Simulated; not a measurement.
# GeSe7N4: the cost of one run

Method: DFT PBE, scalar-relativistic, plane waves, PAW.

6 further runs of the same task are left out: 2 that didn't finish, 4 set aside as unsound or not needed.

## Step 1: The starting structure

Symmetry: P-3m1, No. 164, trigonal system. The conventional cell has a = 4.320 Å, b = 4.320 Å, c = 24.570 Å, α = 90.00°, β = 90.00°, γ = 120.00°. Around Ge (site symmetry -3m) lie 6 Te at 3.02 Å. Sb (site symmetry 3m) has 6 Te at 3.02 to 3.20 Å as nearest neighbours. Around Sb (site symmetry 3m) lie 6 Te at 3.02 to 3.21 Å. Te (site symmetry 3m) is surrounded by 3 Sb at 3.02 Å. Around Te (site symmetry 3m) lie 3 Ge at 3.02 Å and 3 Sb at 3.21 Å. Te (site symmetry -3m) has 6 Sb at 3.20 Å as nearest neighbours.

Coordinates:

```
CELL_PARAMETERS angstrom
4.32040 0.00000 0.00000
-2.16020 3.74158 0.00000
0.00000 0.00000 24.56975
ATOMIC_POSITIONS crystal
Ge 0.00000 0.00000 0.50000
Sb 0.66667 0.33333 0.91872
Sb 0.33333 0.66667 0.34882
Sb 0.33333 0.66667 0.08128
Sb 0.66667 0.33333 0.65118
Te 0.33333 0.66667 0.84920
Te 0.66667 0.33333 0.15080
Te 0.00000 0.00000 0.72043
Te 0.66667 0.33333 0.43103
Te 0.33333 0.66667 0.56897
Te 0.00000 0.00000 0.00000
Te 0.00000 0.00000 0.27957
```

It goes back to an entry of the Materials Project.

It is the result of an earlier relaxation at this level (volume 33.10 Å³/atom; gap on the mesh: 0.37 eV).

## Step 2: Sb → N, Te → Se: the starting cell

GeSe7N4 starts from the relaxed positions of GeSb4Te7, with all lengths scaled by 0.832, a guess from tabulated radii.

## Step 3: Probe: one point at the start (GeSe7N4)

The input, input.yaml:

```yaml
crystal:
  lattice:
    - [3.5961888338, 0.0, 0.0]
    - [-1.7980944169, 3.1143908869, 0.0]
    - [0.0, 0.0, 20.4512224337]
  atoms:
    - { symbol: Ge, position: [0.0, 0.0, 0.5] }
    - { symbol: "N", position: [0.6666666667, 0.3333333333, 0.9187155944] }
    - { symbol: "N", position: [0.3333333333, 0.6666666667, 0.3488174997] }
    - { symbol: "N", position: [0.3333333333, 0.6666666667, 0.0812844056] }
    - { symbol: "N", position: [0.6666666667, 0.3333333333, 0.6511825003] }
    - { symbol: Se, position: [0.3333333333, 0.6666666667, 0.8491992741] }
    - { symbol: Se, position: [0.6666666667, 0.3333333333, 0.1508007259] }
    - { symbol: Se, position: [0.0, 0.0, 0.7204257256] }
    - { symbol: Se, position: [0.6666666667, 0.3333333333, 0.4310323998] }
    - { symbol: Se, position: [0.3333333333, 0.6666666667, 0.5689676002] }
    - { symbol: Se, position: [0.0, 0.0, 0.0] }
    - { symbol: Se, position: [0.0, 0.0, 0.2795742744] }
basis:
  ecutwfc: 420
kpoints:
  mp_grid: { grid: [6, 6, 1] }
hamiltonian:
  xc: pbe
scf:
  occupations: { method: gaussian, width: 0.1 }
output:
  forces: true
  stress: true
  eigenvalues: true
```

On the command line:

```console
$ dft run input.yaml --threads 2 --pin off --max-ram 5120MiB --backend cpu --events-out ev --progress --plain --runs-dir out
```

What time and memory should one allow on 2 threads of Intel Xeon 6975P-C (Granite Rapids), shared host?

About 2.4 s, with a peak of 0.65 GiB.
